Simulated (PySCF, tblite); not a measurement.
# C3H12GeSi3: geometry, infrared bands and NMR shifts

Aim: predict the infrared bands and NMR shifts of C3H12GeSi3 (`C#C[SiH2][Si@H]([GeH3])C[SiH3]`).

Programs: tblite 0.8.0 and PySCF 2.14.0, with density-fitted response routines of our own. Each step states its level of theory. These are calculated values for one molecule in the gas phase, unless marked as measured. Atoms count from 0, in the outputs and in this text.

## Step 1: The starting structure

19 atoms, charge 0, multiplicity 1; geometry from: force field or distance geometry start.

Bonds of the start (Å): C0–C1 1.19, C1–Si2 1.83, Si2–Si3 2.24, Si3–Ge4 2.30, Si3–C5 1.87, C5–Si6 1.87, C0–H7 1.05, Si2–H8 1.47, Si2–H9 1.46, Si3–H10 1.47, Ge4–H11 1.55, Ge4–H12 1.56, Ge4–H13 1.55, C5–H14 1.10, C5–H15 1.11, Si6–H16 1.48, Si6–H17 1.47, Si6–H18 1.47.

## Step 2: Relaxing the molecule with GFN2-xTB

Job settings and geometry (Å):

```
{"job": {"kind": "relax", "xc": "GFN2-xTB", "basis": "xTB"}, "charge": 0, "multiplicity": 1}
C     -2.919000    -1.576500    -0.879800
C     -2.236700    -1.183000     0.016200
Si    -1.170400    -0.605900     1.386900
Si     0.368200     0.782300     0.542700
Ge    -0.696000     2.626200    -0.321000
C      1.323000    -0.073000    -0.813600
Si     2.366700    -1.453500    -0.110700
H     -3.532100    -1.907800    -1.669600
H     -1.994000     0.117400     2.368200
H     -0.530000    -1.750700     2.033800
H      1.282700     1.199300     1.617300
H      0.357800     3.590000    -0.922000
H     -1.493800     3.345100     0.803900
H     -1.665900     2.167900    -1.444900
H      0.617900    -0.473400    -1.559400
H      1.991700     0.668500    -1.287700
H      3.270300    -0.916800     0.925100
H      3.157500    -2.070300    -1.185300
H      1.492300    -2.476500     0.492500
```

Launch:

```sh
> OMP_NUM_THREADS=1 python probes_run.py task.json out
```

One launch serves the whole session: the jobs run in the order shown.

The log of the run:

```text
step      E/eV     max force
  0    -531.61333    1.173
  1    -531.65898    2.221
  2    -531.72999    1.116
  3    -531.77480    0.555
  4    -531.83550    0.456
  5    -531.85502    0.453
  6    -531.90274    0.405
  7    -531.91795    0.347
  8    -531.93555    0.365
  9    -531.94366    0.282
 10    -531.95042    0.286
 11    -531.95660    0.269
 12    -531.96300    0.215
 13    -531.96839    0.198
 14    -531.97229    0.166
 15    -531.97453    0.101
 16    -531.97587    0.122
 17    -531.97697    0.125
 18    -531.97808    0.098
 19    -531.97905    0.091
 20    -531.97989    0.080
 21    -531.98076    0.103
 22    -531.98168    0.098
 23    -531.98241    0.065
 24    -531.98287    0.050
 25    -531.98323    0.051
 26    -531.98371    0.065
 27    -531.98445    0.088
 28    -531.98537    0.092
 29    -531.98615    0.083
 30    -531.98663    0.056
 31    -531.98689    0.035
 32    -531.98707    0.036
 33    -531.98724    0.037
 34    -531.98739    0.037
 35    -531.98753    0.036
 36    -531.98766    0.031
 37    -531.98776    0.026
 38    -531.98782    0.021
 39    -531.98788    0.022
 40    -531.98796    0.028
 41    -531.98808    0.042
 42    -531.98821    0.043
 43    -531.98835    0.029
 44    -531.98847    0.030
 45    -531.98859    0.032
 46    -531.98877    0.057
 47    -531.98901    0.068
 48    -531.98925    0.052
 49    -531.98941    0.026
 50    -531.98952    0.025
 51    -531.98963    0.038
 52    -531.98979    0.050
 53    -531.98995    0.039
 54    -531.99006    0.024
 55    -531.99014    0.025
 56    -531.99021    0.031
 57    -531.99033    0.042
 58    -531.99045    0.035
 59    -531.99052    0.016
 60    -531.99054    0.009
```

Hardware: 1 thread of Intel Xeon at 2.50GHz, shared host.

Relaxation path: (not every step is listed)

| step | energy from step 0 (eV) | largest force (eV/Å) |
| --- | --- | --- |
| 0 | 0.0000 | 1.1726 |
| 1 | -0.0457 | 2.2206 |
| 2 | -0.1167 | 1.1159 |
| 3 | -0.1615 | 0.5551 |
| 4 | -0.2222 | 0.4560 |
| 5 | -0.2417 | 0.4527 |
| 6 | -0.2894 | 0.4048 |
| 7 | -0.3046 | 0.3471 |
| 8 | -0.3222 | 0.3654 |
| 12 | -0.3497 | 0.2155 |
| 16 | -0.3625 | 0.1216 |
| 20 | -0.3666 | 0.0801 |
| 24 | -0.3695 | 0.0502 |
| 28 | -0.3720 | 0.0919 |
| 32 | -0.3737 | 0.0364 |
| 36 | -0.3743 | 0.0308 |
| 40 | -0.3746 | 0.0282 |
| 44 | -0.3751 | 0.0296 |
| 48 | -0.3759 | 0.0517 |
| 52 | -0.3765 | 0.0497 |
| 55 | -0.3768 | 0.0250 |
| 56 | -0.3769 | 0.0307 |
| 57 | -0.3770 | 0.0419 |
| 58 | -0.3771 | 0.0355 |
| 59 | -0.3772 | 0.0157 |
| 60 | -0.3772 | 0.0089 |

Distances of close pairs at the start and the end, largest changes first:

| bond | before (Å) | after (Å) | change (Å) |
| --- | --- | --- | --- |
| Si2–Si3 | 2.238 | 2.328 | +0.090 |
| Si3–Ge4 | 2.297 | 2.354 | +0.057 |
| Ge4–H12 | 1.555 | 1.504 | -0.052 |
| Ge4–H13 | 1.554 | 1.503 | -0.051 |
| Ge4–H11 | 1.549 | 1.506 | -0.044 |
| Si3–C5 | 1.866 | 1.909 | +0.043 |
| C5–Si6 | 1.868 | 1.897 | +0.029 |
| C1–Si2 | 1.830 | 1.852 | +0.022 |

The end geometry stands in the next job.

## Step 3: Infrared spectrum with GFN2-xTB

Job settings and geometry (Å):

```
{"job": {"kind": "ir", "xc": "GFN2-xTB", "basis": "xTB"}, "charge": 0, "multiplicity": 1}
C     -2.946187    -1.616640    -0.838425
C     -2.301468    -1.264511     0.113975
Si    -1.256637    -0.662117     1.518794
Si     0.336105     0.779944     0.622886
Ge    -0.650729     2.674967    -0.366346
C      1.374302    -0.065637    -0.738387
Si     2.466658    -1.513727    -0.182874
H     -3.521176    -1.935680    -1.660522
H     -2.180774    -0.008497     2.458980
H     -0.717221    -1.858125     2.181469
H      1.270666     1.271455     1.656836
H      0.273537     3.675885    -1.007299
H     -1.470514     3.538233     0.552019
H     -1.619404     2.380092    -1.477010
H      0.691437    -0.419097    -1.513906
H      2.004865     0.687190    -1.215928
H      3.399170    -1.050742     0.847276
H      3.224772    -2.033708    -1.324005
H      1.612795    -2.570036     0.365004
```

The log of the run:

```text
mode    cm-1     km/mol
  1      -6.6      0.02
  2      29.5      0.01
  3      36.1      0.53
  4      52.5      0.26
  5      77.9      3.37
  6      87.0      1.47
  7     107.0      0.61
  8     152.8      2.55
  9     166.0      2.13
 10     206.8      1.33
 11     258.4     20.25
 12     322.7     17.68
 13     336.3     16.84
 14     354.5     28.69
 15     402.0     23.91
 16     449.4      3.34
 17     491.0     17.78
 18     511.2     50.73
 19     554.0     19.65
 20     574.2    135.14
 21     616.3    405.91
 22     639.3    107.55
 23     673.9     18.79
 24     678.9    150.22
 25     684.7     37.88
 26     696.6    292.37
 27     715.7     74.69
 28     785.6    255.57
 29     786.9    304.47
 30     792.5    211.73
 31     802.2    770.78
 32     809.8     53.88
 33     830.1    205.92
 34     895.8    125.72
 35     897.7    142.00
 36    1016.9      3.19
 37    1133.3     86.94
 38    1449.3      0.21
 39    1898.6    302.93
 40    1989.2    522.30
 41    2003.1    446.19
 42    2108.5    359.70
 43    2174.7    460.04
 44    2191.3    214.37
 45    2201.0     12.33
 46    2246.3    410.46
 47    2252.3    406.79
 48    2254.8    136.12
 49    2947.8     38.85
 50    2959.3     11.77
 51    3349.1      1.14
```

Hardware: 1 thread of Intel Xeon at 2.50GHz, shared host.

Which atoms move in the most intense modes:

| cm⁻¹ | km/mol | atoms |
| --- | --- | --- |
| 616 | 405.9 | H10 60 % |
| 802 | 770.8 | H8 25 %, H9 24 % |
| 1989 | 522.3 | H11 54 %, H12 30 %, H13 15 % |
| 2003 | 446.2 | H13 58 %, H12 39 % |
| 2108 | 359.7 | H10 96 % |
| 2175 | 460.0 | H8 79 %, H9 17 % |
| 2246 | 410.5 | H17 87 % |
| 2252 | 406.8 | H18 67 %, H16 28 % |

## Step 4: Nuclear shieldings: PBE0/pcSseg-1

Settings changed since step 3:

```diff
@@ -1,2 +1,2 @@
-{"job": {"kind": "ir", "xc": "GFN2-xTB", "basis": "xTB"}, "charge": 0, "multiplicity": 1}
+{"job": {"kind": "nmr", "xc": "PBE0", "basis": "pcSseg-1"}, "charge": 0, "multiplicity": 1}
 C     -2.946187    -1.616640    -0.838425
```

Level: GIAO PBE0/pcSseg-1 NMR shielding, non-relativistic, gas phase.

The log of the run:

```text
coarse grid: 71856 points
cycle   1  E = -3065.8247507401  dE = -4.159e-01  |g| = 9.273e-01  |ddm| = 4.041e+00
cycle   2  E = -3065.7951281886  dE =  2.962e-02  |g| = 9.245e-01  |ddm| = 1.177e+00
cycle   3  E = -3065.9059186554  dE = -1.108e-01  |g| = 1.262e-01  |ddm| = 7.320e-01
cycle   4  E = -3065.9082662007  dE = -2.348e-03  |g| = 7.951e-02  |ddm| = 1.573e-01
cycle   5  E = -3065.9097488749  dE = -1.483e-03  |g| = 2.011e-02  |ddm| = 6.423e-02
cycle   6  E = -3065.9098575945  dE = -1.087e-04  |g| = 4.080e-03  |ddm| = 2.014e-02
cycle   7  E = -3065.9098614053  dE = -3.811e-06  |g| = 7.911e-04  |ddm| = 4.383e-03
final grid: 146904 points
cycle   8  E = -3065.9098470065  dE = -1.510e-07  |g| = 8.630e-04  |ddm| = 3.588e-03
cycle   9  E = -3065.9098469836  dE =  2.290e-08  |g| = 1.057e-03  |ddm| = 1.869e-03
cycle  10  E = -3065.9098471536  dE = -1.700e-07  |g| = 1.050e-04  |ddm| = 8.808e-04
cycle  11  E = -3065.9098471559  dE = -2.344e-09  |g| = 5.496e-05  |ddm| = 1.326e-04
cycle  12  E = -3065.9098471567  dE = -7.558e-10  |g| = 5.950e-06  |ddm| = 3.975e-05
converged SCF energy = -3065.9098471567

GIAO shielding tensors (ppm)
atom      isotropic    diamagn.    paramagn.     s11        s22        s33       span
  0 C       79.834     260.694    -180.860     -6.000     -3.681    249.183    255.183
  1 C      103.744     262.090    -158.346      9.641     12.455    289.134    279.493
  2 Si     447.626     880.365    -432.740    429.451    449.146    464.280     34.829
  3 Si     422.362     881.498    -459.136    394.828    403.519    468.739     73.911
  4 Ge    1695.878    2757.197   -1061.319   1648.206   1683.296   1756.132    107.926
  5 C      200.683     259.324     -58.640    193.948    198.442    209.661     15.713
  6 Si     421.355     879.720    -458.365    391.107    405.588    467.371     76.264
  7 H       29.745      33.358      -3.612     24.315     24.771     40.149     15.834
  8 H       27.353      28.008      -0.655     24.063     25.053     32.944      8.882
  9 H       27.104      28.534      -1.430     23.834     24.991     32.487      8.653
 10 H       27.562      30.078      -2.517     23.842     25.993     32.850      9.007
 11 H       28.429      29.793      -1.364     21.605     22.945     40.738     19.133
 12 H       28.528      29.492      -0.964     21.555     22.817     41.211     19.656
 13 H       28.415      30.597      -2.182     21.633     23.853     39.759     18.125
 14 H       31.585      34.985      -3.399     26.379     30.250     38.127     11.748
 15 H       31.655      32.312      -0.656     24.699     30.868     39.399     14.701
 16 H       27.811      28.882      -1.071     24.177     26.137     33.118      8.941
 17 H       27.509      28.512      -1.003     23.612     24.957     33.958     10.346
 18 H       27.647      29.384      -1.737     23.307     27.533     32.102      8.795
```

Wall time 2.4 min (1 thread of Intel Xeon at 2.50GHz, shared host); peak memory 0.95 GiB.

Shifts follow as δ = σ(reference) − σ, with reference shieldings (ppm) from runs at the same level and on the same kind of geometry: 1H TMS 31.72, 13C TMS 186.9, 29Si TMS 349.2, 73Ge GeMe4 1331. The references are single molecules in the gas phase. Atoms listed in one row are averaged.

| atoms | environment | σ (ppm) | δ (ppm) |
| --- | --- | --- | --- |
| C0 | terminal alkyne carbon | 79.8 | 107.1 |
| C1 | alkyne carbon | 103.7 | 83.2 |
| C5 | sp3 CH2 bonded to 2 Si | 200.7 | -13.8 |
| H9 | hydrogen on a silicon bonded to C, Si | 27.10 | 4.61 |
| H8 | hydrogen on a silicon bonded to C, Si | 27.35 | 4.36 |
| H10 | hydrogen on a silicon bonded to C, Ge, Si | 27.56 | 4.16 |
| H16, H17, H18 | hydrogen on a silicon bonded to C | 27.66 | 4.06 |
| H11, H12, H13 | hydrogen on a germanium bonded to Si | 28.46 | 3.26 |
| H7 | hydrogen on a terminal alkyne carbon | 29.75 | 1.97 |
| H14 | hydrogen on an sp3 CH2 bonded to 2 Si | 31.59 | 0.13 |
| H15 | hydrogen on an sp3 CH2 bonded to 2 Si | 31.66 | 0.06 |
| Si6 | silicon bonded to C, 3 H | 421.4 | -72.2 |
| Si3 | silicon bonded to C, Ge, Si, H | 422.4 | -73.2 |
| Si2 | silicon bonded to C, Si, 2 H | 447.6 | -98.5 |
| Ge4 | germanium bonded to Si, 3 H | 1696 | -365 |

The run also stored atomic charges by several schemes (e):

| atoms | Mulliken | IAO | Hirshfeld | ESP fit |
| --- | --- | --- | --- | --- |
| C0 | -0.20 | -0.19 | -0.09 | -0.37 |
| C1 | -0.17 | -0.32 | -0.16 | -0.08 |
| Si2 | 0.44 | 0.48 | 0.26 | 0.21 |
| Si3 | 0.27 | 0.35 | 0.20 | 0.23 |
| Ge4 | -0.13 | 0.18 | 0.19 | 0.00 |
| C5 | -0.85 | -0.80 | -0.24 | -0.41 |
| Si6 | 0.50 | 0.61 | 0.31 | 0.41 |

Mayer bond orders: C0–C1 2.56, C1–Si2 0.90, Si2–Si3 0.89, Si3–Ge4 0.91, Si3–C5 0.90, C5–Si6 0.91.

## Step 5: What came out

```
                                                              quantity                                               value
                             strongest single infrared mode (GFN2-xTB)                                802 cm⁻¹, 771 km/mol
                                          zero-point energy (GFN2-xTB)                                       72.4 kcal/mol
                                13C shifts against TMS (PBE0/pcSseg-1)                              107.1, 83.2, -13.8 ppm
1H shifts against TMS (PBE0/pcSseg-1, means over atoms taken as alike)  4.61, 4.36, 4.16, 4.06, 3.26, 1.97, 0.13, 0.06 ppm
                               29Si shifts against TMS (PBE0/pcSseg-1)                             -72.2, -73.2, -98.5 ppm
                             73Ge shifts against GeMe4 (PBE0/pcSseg-1)                                            -365 ppm
```

Relaxing lowered the energy by 0.377 eV in 60 steps; the close pair that moved most is Si2–Si3, from 2.238 to 2.328 Å. The lowest mode is slightly imaginary (7i cm⁻¹), a soft motion within the noise of the Hessian, so the minimum is not strictly shown. The strongest single mode, at 802 cm⁻¹, is spread over many atoms; the largest shares are those of H8, H9. Unscaled tight-binding wavenumbers are off by several per cent, some by more. Its intensities can rank the bands wrongly. At PBE0/pcSseg-1: Shielding is most anisotropic at C1 (span 279 ppm, paramagnetic term -158 ppm). Spin-orbit coupling is left out, which matters for shieldings and couplings at and beside the heavy atoms.
